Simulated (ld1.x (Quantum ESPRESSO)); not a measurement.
**An ultrasoft potential for Hg, from input to tests**

Aim: build the potential from the settings below, then test how well it stands in for the atom: other configurations, scattering, ghost states and the plane-wave cutoff that it needs.

The numbers are computed with ld1.x (Quantum ESPRESSO) 7.5 (PBE, scalar-relativistic, spin-unpolarised reference atom).

### Step 1. The design

The settings as typed:

```
element                 : mercury (Hg, Z = 80)
type                    : ultrasoft
frozen core             : [Kr] 4d10 4f14
valence charge          : 20
reference configuration : 5s2 5p6 5d10 6s2 6p0
partial waves           : 5s (bound): rcut 1.30, rcutus 1.75 bohr; 6s (bound): rcut 1.30, rcutus 1.75 bohr; 5p (bound): rcut 1.70, rcutus 1.85 bohr; 6p (bound, empty): rcut 1.70, rcutus 1.85 bohr; 5d (bound): rcut 1.15, rcutus 1.55 bohr; 5d channel at 3.75 Ry: rcut 1.15, rcutus 1.55 bohr; 5f channel at 0.15 Ry: rcut 1.10, rcutus 1.50 bohr; 5f channel at 1.4 Ry: rcut 1.10, rcutus 1.50 bohr
local potential         : all-electron potential smoothed inside 1.30 bohr (lloc = -1)
core correction         : Bessel-smoothed model core inside 1.30 bohr
augmentation charge     : PSQ, radius 0.90 bohr
```

The outer shells as boxes (Hund's rule for the drawing; the calculation is spin-unpolarised):

```
[Kr] core
4d [↑↓][↑↓][↑↓][↑↓][↑↓]
4f [↑↓][↑↓][↑↓][↑↓][↑↓][↑↓][↑↓]
5s [↑↓]
5p [↑↓][↑↓][↑↓]
5d [↑↓][↑↓][↑↓][↑↓][↑↓]
6s [↑↓]
6p [  ][  ][  ]
```

### Step 2. The generation run

The input, Hg.in:

```
 &input
   title='Hg', zed=80., rel=1, dft='PBE', iswitch=3,
   config='[Xe] 4f14 5d10 5f-2 6s2 6p0',
   nld=4, rlderiv=2.00, eminld=-11.0, emaxld=5.0, deld=0.04
 /
 &inputp
   pseudotype=3, tm=.true., lloc=-1, rcloc=1.30,
   nlcc=.true., new_core_ps=.true., rcore=1.30,
   which_augfun='PSQ', rmatch_augfun=0.90,
   file_pseudopw='Hg.UPF', file_wfcaegen='ae.wfc', file_wfcncgen='nc.wfc', file_beta='beta', file_chi='chi', file_wfcusgen='us.wfc'
 /
8
5S  1  0   2.00   0.00  1.30  1.75  0.0
6S  2  0   2.00   0.00  1.30  1.75  0.0
5P  2  1   6.00   0.00  1.70  1.85  0.0
6P  3  1   0.00   0.00  1.70  1.85  0.0
5D  3  2  10.00   0.00  1.15  1.55  0.0
5D  3  2   0.00   3.75  1.15  1.55  0.0
5F  4  3  -2.00   0.15  1.10  1.50  0.0
5F  4  3  -2.00   1.40  1.10  1.50  0.0
 &test
   configts(1)='5s2 5p6 5d10 6s2 6p0'
 /
```

Launch:

```bash
$ ld1.x < Hg.in > Hg.out
```

What the program wrote to Hg.out (without the banner and most projector matrices):

```text
     Program LD1 v.7.5
     --------------------------- All-electron run ----------------------------

     Hg
     scalar relativistic calculation

     atomic number is 80.00
     dft =PBE   lsd =0 sic =0 latt =0  beta=0.20 tr2=1.0E-14
     Exchange-correlation= PBE
                           (   1   4   3   4   0   0   0)
     mesh =1279 r(mesh) =  98.78773 a.u. xmin = -7.00 dx = 0.01250
     1 Ry =  13.60569312 eV, c = 137.03599908

     n l     nl                  e(Ry)          e(Ha)          e(eV)
     1 0     1S 1( 2.00)     -6114.2189     -3057.1094    -83188.1858
     2 0     2S 1( 2.00)     -1083.6157      -541.8078    -14743.3425
     2 1     2P 1( 6.00)      -934.2430      -467.1215    -12711.0234
     3 0     3S 1( 2.00)      -257.1447      -128.5723     -3498.6314
     3 1     3P 1( 6.00)      -213.9981      -106.9990     -2911.5919
     4 0     4S 1( 2.00)       -56.5392       -28.2696      -769.2548
     4 1     4P 1( 6.00)       -42.3970       -21.1985      -576.8407
     3 2     3D 1(10.00)      -168.6586       -84.3293     -2294.7168
     5 0     5S 1( 2.00)        -8.6862        -4.3431      -118.1816
     5 1     5P 1( 6.00)        -4.8888        -2.4444       -66.5152
     4 2     4D 1(10.00)       -25.6322       -12.8161      -348.7442
     4 3     4F 1(14.00)        -7.0476        -3.5238       -95.8877
     5 2     5D 1(10.00)        -0.7247        -0.3624        -9.8601
     6 0     6S 1( 2.00)        -0.5010        -0.2505        -6.8165
     6 1     6P 1( 0.00)        -0.0769        -0.0384        -1.0459

     final scf error:  8.0E-15 reached in  36 iterations

     Etot =  -39245.432733 Ry,  -19622.716367 Ha, -533961.314250 eV

     Ekin =   44069.436886 Ry,   22034.718443 Ha,  599595.234369 eV
     Encl =  -97785.010459 Ry,  -48892.505229 Ha,-1330432.844334 eV
     Eh   =   15210.777881 Ry,    7605.388940 Ha,  206953.176010 eV
     Exc  =    -740.637041 Ry,    -370.318520 Ha,  -10076.880295 eV

     normalization and overlap integrals

     s(1S/1S) =  1.000000  <r> =   0.0166  <r2> =    0.0004  r(max) =   0.0102
     s(2S/2S) =  1.000000  <r> =   0.0699  <r2> =    0.0058  r(max) =   0.0589
     s(2P/2P) =  1.000000  <r> =   0.0633  <r2> =    0.0049  r(max) =   0.0488
     s(3S/3S) =  1.000000  <r> =   0.1806  <r2> =    0.0373  r(max) =   0.1662
     s(3P/3P) =  1.000000  <r> =   0.1821  <r2> =    0.0385  r(max) =   0.1662
     s(4S/4S) =  1.000000  <r> =   0.3992  <r2> =    0.1798  r(max) =   0.3746
     s(4P/4P) =  1.000000  <r> =   0.4254  <r2> =    0.2057  r(max) =   0.3938
     s(3D/3D) =  1.000000  <r> =   0.1650  <r2> =    0.0319  r(max) =   0.1361
     s(5S/5S) =  1.000000  <r> =   0.9014  <r2> =    0.9114  r(max) =   0.8232
     s(5P/5P) =  1.000000  <r> =   1.0396  <r2> =    1.2223  r(max) =   0.9328
     s(4D/4D) =  1.000000  <r> =   0.4489  <r2> =    0.2327  r(max) =   0.4037
     s(4F/4F) =  1.000000  <r> =   0.4825  <r2> =    0.2810  r(max) =   0.3653
     s(5D/5D) =  1.000000  <r> =   1.4992  <r2> =    2.6878  r(max) =   1.1682
     s(6S/6S) =  1.000000  <r> =   2.6974  <r2> =    8.3850  r(max) =   2.2100
     s(6P/6P) =  1.000000  <r> =   4.5917  <r2> =   25.5296  r(max) =   3.3383

     ------------------------ End of All-electron run ------------------------

     --------------------- Generating US pseudopotential ---------------------

      Generating local potential from pseudized AE potential:
      Matching radius rcloc =   1.3000

      Local pseudo, rcloc= 1.307 Estimated cut-off energy=    14.92 Ry

      Computing core charge for nlcc:

       r > 1.31 : true rho core
      Core charge pseudized with two Bessel functions
      Integrated core pseudo-charge :   2.91
      Wfc-us  5S rcutus= 1.765  Estimated cut-off energy=    18.82 Ry
      Wfc-us  6S rcutus= 1.765  Estimated cut-off energy=    38.15 Ry
      Wfc-us  5P rcutus= 1.855  Estimated cut-off energy=    25.58 Ry
      Wfc-us  6P rcutus= 1.855  Estimated cut-off energy=    47.59 Ry
      Wfc-us  5D rcutus= 1.557  Estimated cut-off energy=    47.44 Ry
      Wfc-us  5D rcutus= 1.557  Estimated cut-off energy=    76.32 Ry
      Wfc-us  5F rcutus= 1.481  Estimated cut-off energy=    64.63 Ry
      Wfc-us  5F rcutus= 1.481  Estimated cut-off energy=    65.85 Ry

     Q pseudized with Bessel functions
     Expected ecutrho=     626.5949 due to l1=  1   l2=  3

     ------------------- End of pseudopotential generation -------------------

     [... the all-electron block is printed once more ...]


     Computing logarithmic derivative in   2.01223
     Computing logarithmic derivative in   2.01223
     Computing the partial wave expansion
     R is outside the sphere for l=    0 j= 0.00
     R is outside the sphere for l=    0 j= 0.00
     R is outside the sphere for l=    1 j= 0.00
     R is outside the sphere for l=    1 j= 0.00
     R is outside the sphere for l=    2 j= 0.00
     R is outside the sphere for l=    2 j= 0.00
     R is outside the sphere for l=    3 j= 0.00
     R is outside the sphere for l=    3 j= 0.00

     ---------------------- Testing the pseudopotential ----------------------

     Hg
     scalar relativistic calculation

     atomic number is 80.00   valence charge is 20.00
     dft =PBE   lsd =0 sic =0 latt =0  beta=0.20 tr2=1.0E-14
     mesh =1279 r(mesh) =  98.78773 xmin = -7.00 dx = 0.01250

     n l     nl             e AE (Ry)        e PS (Ry)    De AE-PS (Ry)
     1 0     5S   1( 2.00)       -8.68619       -8.68611       -0.00008
     2 1     5P   1( 6.00)       -4.88878       -4.88871       -0.00007
     3 2     5D   1(10.00)       -0.72470       -0.72467       -0.00003
     2 0     6S   1( 2.00)       -0.50100       -0.50099       -0.00001
     3 1     6P   1( 0.00)       -0.07687       -0.07687       -0.00000

     eps = 7.7E-16  iter =  6

     Etot =  -39245.432733 Ry,  -19622.716367 Ha, -533961.314250 eV
     Etotps =  -313.528955 Ry,    -156.764477 Ha,   -4265.778744 eV

     Ekin =      90.633355 Ry,      45.316678 Ha,    1233.129616 eV
     Encl =    -666.670834 Ry,    -333.335417 Ha,   -9070.518775 eV
     Ehrt =     261.451171 Ry,     130.725585 Ha,    3557.224399 eV
     Ecxc =     -34.728692 Ry,     -17.364346 Ha,    -472.507924 eV
     (Ecc =      -4.205287 Ry,      -2.102644 Ha,     -57.215850 eV)
     Epseu=      35.786045 Ry,      17.893022 Ha,     486.893940 eV

     ---------------------- End of pseudopotential test ----------------------
```

Run time: 3.8 s. Hardware: 1 thread, shared host. This counts the later configuration tests of the new file too.

Partial waves on a coarse radial grid (AE all-electron, PS pseudo):

```
r (bohr)    5d AE   5d PS    6p AE    6p PS
   0.093   0.2912  0.0023   0.0440   0.0220
   0.185   0.0223  0.0173   0.0310   0.0835
   0.278  -0.3611  0.0558  -0.0914   0.1760
   0.370  -0.4260  0.1224  -0.1035   0.2830
   0.463  -0.2469  0.2187  -0.0305   0.3898
   0.555   0.0240  0.3367   0.0607   0.4781
   0.648   0.2964  0.4686   0.1335   0.5366
   0.740   0.5212  0.5987   0.1737   0.5560
   0.833   0.6906  0.7170   0.1833   0.5349
   0.925   0.8029  0.8102   0.1680   0.4772
   1.018   0.8694  0.8740   0.1350   0.3905
   1.110   0.8985  0.9052   0.0912   0.2878
   1.203   0.9004  0.9079   0.0411   0.1788
   1.295   0.8831  0.8886  -0.0106   0.0760
   1.388   0.8525  0.8548  -0.0626  -0.0157
   1.480   0.8140  0.8143  -0.1120  -0.0912
   1.573   0.7702  0.7702  -0.1589  -0.1522
   1.665   0.7247  0.7247  -0.2019  -0.2007
   1.758   0.6780  0.6780  -0.2415  -0.2415
   1.850   0.6325  0.6325  -0.2770  -0.2770
   1.943   0.5880  0.5880  -0.3092  -0.3092
   2.035   0.5458  0.5458  -0.3375  -0.3375
   2.128   0.5053  0.5053  -0.3629  -0.3629
   2.220   0.4676  0.4676  -0.3848  -0.3848
   2.313   0.4319  0.4319  -0.4042  -0.4042
   2.405   0.3989  0.3989  -0.4208  -0.4208
```

### Step 3. Configuration tests

The input, Hg.test.in:

```
 &input
   title='Hg', zed=80., rel=1, dft='PBE', iswitch=2,
   config='[Xe] 4f14 5d10 5f-2 6s2 6p0'
 /
 &test
   file_pseudo='Hg.UPF', nconf=8,
   configts(1)='5s2 5p6 5d10 6s2 6p0',
   configts(2)='5s2 5p6 5d10 6s1 6p0',
   configts(3)='5s2 5p6 5d10 6s0 6p0',
   configts(4)='5s2 5p6 5d9 6s0 6p0',
   configts(5)='5s2 5p6 5d10 6s0 6p2',
   configts(6)='5s2 5p5 5d10 6s2 6p0',
   configts(7)='5s2 5p6 5d9 6s2 6p0',
   configts(8)='5s2 5p6 5d10 6s1 6p1'
 /
```

Launch:

```bash
$ ld1.x < Hg.test.in > Hg.test.out
```

Hg.test.out, the pseudopotential blocks:

```text
     ---------------------- Testing the pseudopotential ----------------------

     Hg
     scalar relativistic calculation

     atomic number is 80.00   valence charge is 20.00
     dft =PBE   lsd =0 sic =0 latt =0  beta=0.20 tr2=1.0E-14
     mesh =1279 r(mesh) =  98.78773 xmin = -7.00 dx = 0.01250

     n l     nl             e AE (Ry)        e PS (Ry)    De AE-PS (Ry)
     1 0     5S   1( 2.00)       -8.68619       -8.68611       -0.00008
     2 1     5P   1( 6.00)       -4.88878       -4.88871       -0.00007
     3 2     5D   1(10.00)       -0.72470       -0.72467       -0.00003
     2 0     6S   1( 2.00)       -0.50100       -0.50099       -0.00001
     3 1     6P   1( 0.00)       -0.07687       -0.07687       -0.00000

     eps = 7.7E-16  iter =  6

     Etot =  -39245.432733 Ry,  -19622.716367 Ha, -533961.314250 eV
     Etotps =  -313.528955 Ry,    -156.764477 Ha,   -4265.778744 eV

     Ekin =      90.633355 Ry,      45.316678 Ha,    1233.129616 eV
     Encl =    -666.670834 Ry,    -333.335417 Ha,   -9070.518775 eV
     Ehrt =     261.451171 Ry,     130.725585 Ha,    3557.224399 eV
     Ecxc =     -34.728692 Ry,     -17.364346 Ha,    -472.507924 eV
     (Ecc =      -4.205287 Ry,      -2.102644 Ha,     -57.215850 eV)
     Epseu=      35.786045 Ry,      17.893022 Ha,     486.893940 eV

     ---------------------- End of pseudopotential test ----------------------

     ---------------------- Testing the pseudopotential ----------------------

     Hg
     [...]
     n l     nl             e AE (Ry)        e PS (Ry)    De AE-PS (Ry)
     1 0     5S   1( 2.00)       -9.35320       -9.35363        0.00043
     2 1     5P   1( 6.00)       -5.55824       -5.55849        0.00025
     3 2     5D   1(10.00)       -1.38485       -1.38504        0.00019
     2 0     6S   1( 1.00)       -1.08135       -1.08139        0.00004
     3 1     6P   1( 0.00)       -0.54743       -0.54751        0.00009

     eps = 4.0E-15  iter = 16

     Etot =  -39244.647215 Ry,  -19622.323607 Ha, -533950.626722 eV
     Etotps =  -312.743150 Ry,    -156.371575 Ha,   -4255.087324 eV
     dEtot_ae =       0.785519 Ry
     dEtot_ps =       0.785805 Ry,   Delta E=      -0.000286 Ry

     [...]
     ---------------------- End of pseudopotential test ----------------------

     ---------------------- Testing the pseudopotential ----------------------

     Hg
     [...]
     n l     nl             e AE (Ry)        e PS (Ry)    De AE-PS (Ry)
     1 0     5S   1( 2.00)      -10.09865      -10.09934        0.00069
     2 1     5P   1( 6.00)       -6.30509       -6.30552        0.00043
     3 2     5D   1(10.00)       -2.11540       -2.11593        0.00052
     2 0     6S   1( 0.00)       -1.71684       -1.71709        0.00025
     3 1     6P   1( 0.00)       -1.09195       -1.09254        0.00059

     eps = 6.7E-15  iter = 11

     Etot =  -39243.252559 Ry,  -19621.626280 Ha, -533931.651471 eV
     Etotps =  -311.347874 Ry,    -155.673937 Ha,   -4236.103631 eV
     dEtot_ae =       2.180174 Ry
     dEtot_ps =       2.181081 Ry,   Delta E=      -0.000907 Ry

     [...]
     ---------------------- End of pseudopotential test ----------------------

     ---------------------- Testing the pseudopotential ----------------------

     Hg
     [...]
     n l     nl             e AE (Ry)        e PS (Ry)    De AE-PS (Ry)
     1 0     5S   1( 2.00)      -11.20317      -11.19726       -0.00590  !
     2 1     5P   1( 6.00)       -7.39022       -7.38596       -0.00425
     3 2     5D   1( 9.00)       -3.12207       -3.12079       -0.00128
     2 0     6S   1( 0.00)       -2.51028       -2.51073        0.00045
     3 1     6P   1( 0.00)       -1.77067       -1.77378        0.00311

     eps = 6.4E-15  iter = 10

     Etot =  -39240.641436 Ry,  -19620.320718 Ha, -533896.125328 eV
     Etotps =  -308.736341 Ry,    -154.368171 Ha,   -4200.571913 eV
     dEtot_ae =       4.791297 Ry
     dEtot_ps =       4.792614 Ry,   Delta E=      -0.001316 Ry

     [...]
     ---------------------- End of pseudopotential test ----------------------

     ---------------------- Testing the pseudopotential ----------------------

     Hg
     [...]
     n l     nl             e AE (Ry)        e PS (Ry)    De AE-PS (Ry)
     1 0     5S   1( 2.00)       -8.99164       -8.99137       -0.00027
     2 1     5P   1( 6.00)       -5.19620       -5.19583       -0.00037
     3 2     5D   1(10.00)       -1.01557       -1.01530       -0.00028
     2 0     6S   1( 0.00)       -0.70677       -0.70659       -0.00018
     3 1     6P   1( 2.00)       -0.21092       -0.21086       -0.00007

     eps = 6.4E-15  iter = 11

     Etot =  -39244.508454 Ry,  -19622.254227 Ha, -533948.738793 eV
     Etotps =  -312.604496 Ry,    -156.302248 Ha,   -4253.200837 eV
     dEtot_ae =       0.924279 Ry
     dEtot_ps =       0.924459 Ry,   Delta E=      -0.000180 Ry

     [...]
     ---------------------- End of pseudopotential test ----------------------
```

3 tests gave no usable energy difference (5s2 5p5 5d10 6s2 6p0; 5s2 5p6 5d9 6s2 6p0; 5s2 5p6 5d10 6s1 6p1); the test run stopped with "negative rho".

Energies count from the reference configuration 5s2 5p6 5d10 6s2 6p0; the error is all-electron less pseudo.

| valence configuration | charge | ΔE all-electron (eV) | error AE − PS (meV) |
| --- | --- | --- | --- |
| 5s2 5p6 5d10 6s1 6p0 | +1 | 10.688 | -3.9 |
| 5s2 5p6 5d10 6s0 6p0 | +2 | 29.663 | -12 |
| 5s2 5p6 5d9 6s0 6p0 | +3 | 65.189 | -18 |
| 5s2 5p6 5d10 6s0 6p2 | 0 | 12.575 | -2.4 |

### Step 4. Does it scatter like the atom?

Taken from the files of the generation run. The phase is arctan(r·u′/u) with u = r·R, unwrapped, with energies in Ry. A pole is an energy at which the radial function vanishes at the test radius. The pseudo phase is shifted by a multiple of π to meet the all-electron one at the reference energy. Levels narrower than the energy grid can be missing from the poles. Left out: p, where the overlap operator is not positive , so their phases aren't trusted. The last column is the largest difference on the grid between −1 and +1 Ry.

```tsv
channel	radius (bohr)	reference (Ry)	poles AE	poles PS	window around the reference with phases within 0.05 rad (Ry)	largest difference near zero (rad)
s	2.01	-0.50	-8.61, 4.98	-8.61, 4.79	the whole range	0.002
d	2.01	-0.72	0.32	0.32	the whole range	0.000
f	2.01	0.15	-7.06	4.93	-7.0 to 4.6	0.000
```

Phases (rad) along the scan:

```
E (Ry)    s AE    s PS    f AE    f PS
-11.00   1.398   1.398   1.430  -1.712
-10.52   1.391   1.391   1.427  -1.714
-10.04   1.381   1.381   1.424  -1.717
 -9.56   1.363   1.363   1.421  -1.720
 -9.08   1.309   1.309   1.417  -1.724
 -8.60  -1.586  -1.586   1.414  -1.727
 -8.12  -1.721  -1.721   1.409  -1.731
 -7.64  -1.746  -1.746   1.405  -1.735
 -7.16  -1.762  -1.762   1.393  -1.740
 -6.68  -1.775  -1.775  -1.742  -1.745
 -6.20  -1.788  -1.788  -1.749  -1.750
 -5.72  -1.801  -1.802  -1.755  -1.756
 -5.24  -1.817  -1.817  -1.762  -1.762
 -4.76  -1.834  -1.834  -1.769  -1.769
 -4.28  -1.855  -1.855  -1.777  -1.777
 -3.80  -1.880  -1.880  -1.786  -1.786
 -3.32  -1.912  -1.912  -1.796  -1.796
 -2.84  -1.953  -1.953  -1.808  -1.808
 -2.36  -2.008  -2.009  -1.822  -1.822
 -1.88  -2.088  -2.088  -1.838  -1.838
 -1.40  -2.211  -2.211  -1.858  -1.858
 -0.92  -2.416  -2.416  -1.882  -1.882
 -0.44  -2.782  -2.782  -1.914  -1.914
  0.04  -3.344  -3.344  -1.955  -1.955
  0.52  -3.861  -3.862  -2.014  -2.014
  1.00  -4.173  -4.175  -2.101  -2.101
  1.48  -4.350  -4.352  -2.247  -2.246
  1.96  -4.459  -4.462  -2.519  -2.519
  2.44  -4.532  -4.535  -3.055  -3.058
  2.92  -4.584  -4.588  -3.748  -3.756
  3.40  -4.624  -4.629  -4.183  -4.196
  3.88  -4.657  -4.662  -4.404  -4.423
  4.36  -4.683  -4.690  -4.529  -4.561
  4.84  -4.706  -4.715  -4.609  -4.682
```

### Step 5. Plane-wave convergence, by spherical Bessel functions

This step uses the generator's waves and projectors in a separate script. Basis: spherical Bessel functions vanishing at 20 bohr, q² up to the cutoff; potential fixed at the reference.

No cutoffs are read. The overlap operator is not positive in p (lowest eigenvalue -0.204), so the test is not defined there. The ghost test is not conclusive.

### Step 6. Outcome

| quantity | value |
| --- | --- |
| cutoffs | not determined |
| bound ghosts | not determined |
| largest test error (AE − PS) | -18 meV, for 5s2 5p6 5d9 6s0 6p0 (3 tests unsolved) |
| largest phase difference near zero energy, channels read | 0.002 rad |
| lowest eigenvalue of the overlap (Bessel basis) | -0.204 (p) |
| density cutoff estimated by the generator | 627 Ry |

The overlap operator is not positive definite in p, so a plane-wave run would break down once the basis is large enough. The worst unpolarised test, 5s2 5p6 5d9 6s0 6p0, is off by 18 meV on 65.2 eV; by total energies transferability rates as good where solved. The test run broke off, so later configurations gave nothing; the verdict rests on few tests. No cutoffs are read. Ghosts could not be judged. Near zero energy the phases of the channels with partial waves that could be evaluated agree within 0.002 rad. 
